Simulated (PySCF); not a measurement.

Which parts of the numerical set-up matter for RuO2⁻? Each run edits the base script.

Program: PySCF 2.14.0. Level of theory: method and basis as typed in the scripts. These are calculated values, not measurements.

3 further runs of the same task are left out: 3 that didn't finish.

## (1) The system as given

RuO2⁻: 3 atoms, charge -1, spin multiplicity 2.

Bond lengths: Ru1–O2 1.664 Å, Ru1–O3 1.664 Å. Angles: O2–Ru1–O3 154.9°.

Coordinates:

```xyz
3
O2Ru
Ru    0.00000    0.08620    0.00000
O     0.00000   -0.27500    1.62390
O     0.00000   -0.27500   -1.62390
```

## (2) The run that the others are compared with

Contents of input.py:

```python
from pyscf import gto, scf, mp

mol = gto.M(
    atom='Ru 0 0.0862 0; O 0 -0.275 1.6239; O 0 -0.275 -1.6239',
    basis='ano-rcc-vdzp',
    charge=-1,
    spin=1,
    verbose=4,
)
mf = scf.UHF(mol)
mf = mf.sfx2c1e()
mf = mf.newton()
mf.kernel()
mp.MP2(mf, frozen=16).kernel()
mf.dip_moment()
print('orbital energies (hartree):', [e[max(0, n-3):n+3].round(4) for e, n in zip(mf.mo_energy, mol.nelec)])
```

Command:

```sh
OMP_NUM_THREADS=1 python input.py
```

Standard output:

```text
PySCF version 2.14.0

[INPUT] verbose = 4
[INPUT] num. atoms = 3
[INPUT] num. electrons = 61
[INPUT] charge = -1
[INPUT] spin (= nelec alpha-beta = 2S) = 1
[INPUT] symmetry False subgroup None
[INPUT] Mole.unit = angstrom
[INPUT] Symbol           X                Y                Z      unit          X                Y                Z       unit  Magmom
[INPUT]  1 Ru     0.000000000000   0.086200000000   0.000000000000 AA    0.000000000000   0.162894391938   0.000000000000 Bohr   0.0
[INPUT]  2 O      0.000000000000  -0.275000000000   1.623900000000 AA    0.000000000000  -0.519674684255   3.068726253681 Bohr   0.0
[INPUT]  3 O      0.000000000000  -0.275000000000  -1.623900000000 AA    0.000000000000  -0.519674684255  -3.068726253681 Bohr   0.0

nuclear repulsion = 234.366230831291
number of shells = 10
number of NR pGTOs = 304
number of NR cGTOs = 71
basis = ano-rcc-vdzp
ecp = {}

******** <class 'pyscf.soscf.newton_ah.SecondOrdersfX2C1eUHF'> ********
method = SecondOrdersfX2C1eUHF
initial guess = minao
damping factor = 0
level_shift factor = 0
DIIS = <class 'pyscf.scf.diis.CDIIS'>
diis_start_cycle = 1
diis_space = 8
diis_damp = 0
SCF conv_tol = 1e-09
SCF conv_tol_grad = None
SCF max_cycles = 50
direct_scf = True
direct_scf_tol = 1e-13
number electrons alpha = 31  beta = 30

******** <class 'pyscf.x2c.sfx2c1e.SpinFreeX2CHelper'> ********
approx = 1e
xuncontract = 1
******** <class 'pyscf.x2c.sfx2c1e.sfX2C1eUHF'> Newton solver flags ********
SCF tol = 1e-09
conv_tol_grad = None
max. SCF cycles = 50
direct_scf = True
direct_scf_tol = 1e-13
max_cycle_inner = 12
max_stepsize = 0.05
ah_start_tol = 1e+09
ah_level_shift = 0
ah_conv_tol = 1e-12
ah_lindep = 1e-14
ah_start_cycle = 1
ah_max_cycle = 40
ah_grad_trust_region = 2.5
kf_interval = 4
kf_trust_region = 5
canonicalization = True
Set conv_tol_grad to 3.16228e-05
[... the frontier-level lines of each cycle are left out ...]

Initial guess E= -4676.82587695454  |g|= 1.60682
macro= 0  E= -4677.68434181189  delta_E= -0.858465  |g|= 0.326909  3 KF 17 JK
macro= 1  E= -4677.73854388586  delta_E= -0.0542021  |g|= 0.0527291  3 KF 14 JK
macro= 2  E= -4677.74299681802  delta_E= -0.00445293  |g|= 0.000697925  5 KF 20 JK
macro= 3  E= -4677.74299693396  delta_E= -1.15939e-07  |g|= 3.00992e-05  2 KF 12 JK
macro= 4  E= -4677.74299693396  delta_E= 9.09495e-13  |g|= 7.96111e-06  1 KF 2 JK
Canonicalize SCF orbitals
macro X = 5  E=-4677.74299693396  |g|= 7.96111e-06  total 15 KF 71 JK
converged SCF energy = -4677.74299693396  <S^2> = 0.78950449  2S+1 = 2.0391219

******** <class 'pyscf.mp.ump2.UMP2'> ********
nocc = (np.int64(15), np.int64(14)), nmo = (55, 55)
frozen orbitals 16
E(UMP2) = -4678.69170603949  E_corr = -0.948709105535447
E(SCS-UMP2) = -4678.61012650216  E_corr = -0.867129568199218
E_corr(same-spin) = -0.313063105896137
E_corr(oppo-spin) = -0.63564599963931
Dipole moment(X, Y, Z, Debye): -0.00000,  1.16247,  0.00001
orbital energies (hartree): [array([-0.1971, -0.1927, -0.1162,  0.2594,  0.3142,  0.3229]), array([-0.2542, -0.1919, -0.1917,  0.1965,  0.3287,  0.3326])]
```

Wall time 24 s (1 thread of Arm Neoverse N1, shared host); peak memory 0.18 GiB.

Base result: E(SCF) = -4677.742997 Eh, 5 macro-iterations, E(MP2) − E(SCF) = -0.94871 Eh, ⟨S²⟩ = 0.790.

The dipole of an ion depends on the origin. No search for the lowest state was made; open d or f shells can end in a higher solution.

## (3) Density fitting auto

Run 1 changes density fitting: none → auto.

Edit input.py of step 2 so:

```diff
@@ -11,2 +11,3 @@
 mf = mf.sfx2c1e()
+mf = mf.density_fit()
 mf = mf.newton()
```

Command:

```sh
OMP_NUM_THREADS=1 python input.py
```

Standard output:

```text
[... 21 set-up lines left out, the same as in an earlier log ...]
******** <class 'pyscf.soscf.newton_ah.SecondOrderDFsfX2C1eUHF'> ********
method = SecondOrderDFsfX2C1eUHF
[... 10 set-up lines left out, the same as in an earlier log ...]
direct_scf = False
[... 5 set-up lines left out, the same as in an earlier log ...]
******** <class 'pyscf.df.df_jk.DFsfX2C1eUHF'> Newton solver flags ********
[... 3 set-up lines left out, the same as in an earlier log ...]
direct_scf = False
[... 13 set-up lines left out, the same as in an earlier log ...]
******** <class 'pyscf.df.df.DF'> ********
auxbasis = None
ETB for O: l = 0, exps = 0.134166 * 2^n , n = 0..15
ETB for O: l = 1, exps = 0.11002269394993017 * 2^n , n = 0..12
ETB for O: l = 2, exps = 0.090224 * 2^n , n = 0..11
ETB for O: l = 3, exps = 0.1703308835414177 * 2^n , n = 0..7
ETB for O: l = 4, exps = 0.321562 * 2^n , n = 0..4
ETB for Ru: l = 0, exps = 0.0404335 * 2^n , n = 0..24
ETB for Ru: l = 1, exps = 0.06523763127467151 * 2^n , n = 0..20
ETB for Ru: l = 2, exps = 0.04623525633377628 * 2^n , n = 0..19
ETB for Ru: l = 3, exps = 0.07459850382956752 * 2^n , n = 0..15
ETB for Ru: l = 4, exps = 0.0528695 * 2^n , n = 0..14
ETB for Ru: l = 5, exps = 0.08810211559888899 * 2^n , n = 0..10
ETB for Ru: l = 6, exps = 0.146814 * 2^n , n = 0..6
[... 1 set-up line left out, the same as in an earlier log ...]
WARN: Even tempered Gaussians are generated as DF auxbasis for  O Ru
[... 1 set-up line left out, the same as in an earlier log ...]
[... the frontier-level lines of each cycle are left out ...]
[... 1 set-up line left out, the same as in an earlier log ...]
[... 1 set-up line left out, the same as in an earlier log ...]
Initial guess E= -4676.82584396439  |g|= 1.60683
macro= 0  E= -4677.68431301204  delta_E= -0.858469  |g|= 0.326911  3 KF 17 JK
macro= 1  E= -4677.73851521776  delta_E= -0.0542022  |g|= 0.0527235  3 KF 14 JK
macro= 2  E= -4677.74296829219  delta_E= -0.00445307  |g|= 0.00069791  5 KF 20 JK
macro= 3  E= -4677.74296840819  delta_E= -1.16003e-07  |g|= 3.01066e-05  2 KF 12 JK
macro= 4  E= -4677.74296840819  delta_E= 0  |g|= 7.97074e-06  1 KF 2 JK
Canonicalize SCF orbitals
macro X = 5  E=-4677.74296840819  |g|= 7.97074e-06  total 15 KF 71 JK
converged SCF energy = -4677.74296840819  <S^2> = 0.78950845  2S+1 = 2.0391257

******** <class 'pyscf.mp.dfump2.DFUMP2'> ********
nocc = (np.int64(15), np.int64(14)), nmo = (55, 55)
frozen orbitals 16
E(DFUMP2) = -4678.69167761603  E_corr = -0.948709207830289
E(SCS-DFUMP2) = -4678.61009438141  E_corr = -0.867125973212585
E_corr(same-spin) = -0.313067395596649
E_corr(oppo-spin) = -0.63564181223364
Dipole moment(X, Y, Z, Debye): -0.00000,  1.16248,  0.00001
orbital energies (hartree): [array([-0.1971, -0.1927, -0.1162,  0.2594,  0.3142,  0.3229]), array([-0.2542, -0.1919, -0.1917,  0.1965,  0.3287,  0.3326])]
```

Run time: 34 s. Hardware: 1 thread of Arm Neoverse N1, shared host.

Result: E(SCF) = -4677.742968 Eh (+0.0008 eV from the base), 5 macro-iterations, E(MP2) − E(SCF) = -0.94871 Eh, ⟨S²⟩ = 0.790.

## (4) Cartesian functions on

Run 2 changes Cartesian functions: off → on.

Edit input.py of step 2 so:

```diff
@@ -7,2 +7,3 @@
     spin=1,
+    cart=True,
     verbose=4,
```

Command:

```sh
OMP_NUM_THREADS=1 python input.py
```

Standard output:

```text
[... 9 set-up lines left out, the same as in an earlier log ...]
[INPUT] Cartesian GTO integrals (6d 10f)
[... 7 set-up lines left out, the same as in an earlier log ...]
number of NR pGTOs = 343
number of NR cGTOs = 79
[... 41 set-up lines left out, the same as in an earlier log ...]
[... the frontier-level lines of each cycle are left out ...]
[... 1 set-up line left out, the same as in an earlier log ...]
[... 1 set-up line left out, the same as in an earlier log ...]
Initial guess E= -4676.77301791152  |g|= 1.69926
macro= 0  E= -4677.70240469265  delta_E= -0.929387  |g|= 0.428121  3 KF 16 JK
macro= 1  E= -4677.74506869861  delta_E= -0.042664  |g|= 0.0182919  4 KF 15 JK
macro= 2  E= -4677.74563288998  delta_E= -0.000564191  |g|= 5.01023e-05  4 KF 21 JK
macro= 3  E= -4677.74563288999  delta_E= -1.81899e-12  |g|= 7.39314e-06  1 KF 2 JK
Canonicalize SCF orbitals
macro X = 4  E=-4677.74563288999  |g|= 7.39314e-06  total 13 KF 59 JK
converged SCF energy = -4677.74563288999  <S^2> = 0.78876399  2S+1 = 2.0383954

******** <class 'pyscf.mp.ump2.UMP2'> ********
nocc = (np.int64(15), np.int64(14)), nmo = (63, 63)
frozen orbitals 16
E(UMP2) = -4678.72265339315  E_corr = -0.977020503165414
E(SCS-UMP2) = -4678.63890002344  E_corr = -0.893267133456673
E_corr(same-spin) = -0.322104773471335
E_corr(oppo-spin) = -0.654915729694079
Dipole moment(X, Y, Z, Debye): -0.00000,  1.12909,  0.00000
orbital energies (hartree): [array([-0.1963, -0.192 , -0.1148,  0.1934,  0.3159,  0.3241]), array([-0.2529, -0.1907, -0.1906,  0.1732,  0.265 ,  0.3301])]
```

It took 26 s on 1 thread of Arm Neoverse N1, shared host.

This run: E(SCF) = -4677.745633 Eh (-0.0717 eV from the base), 4 macro-iterations, E(MP2) − E(SCF) = -0.97702 Eh, ⟨S²⟩ = 0.789.

## (5) Side by side

```
                   run  E(SCF) (hartree)  from base (eV)   cycles  gap, α spin (eV)  functions                            after the SCF
                  base      -4677.742997               0  5 macro             10.22         71  MP2 correlation -25.816 eV, core frozen
  density fitting auto      -4677.742968         +0.0008  5 macro             10.22         71  MP2 correlation -25.816 eV, core frozen
Cartesian functions on      -4677.745633         -0.0717  4 macro              8.39         79  MP2 correlation -26.586 eV, core frozen
```

Wall time on 1 thread of Arm Neoverse N1, shared host, start-up included: base 24 s; density fitting auto 34 s; Cartesian functions on 26 s.

The largest comparable shift of the SCF energy, -0.072 eV, comes with the run “Cartesian functions on”.
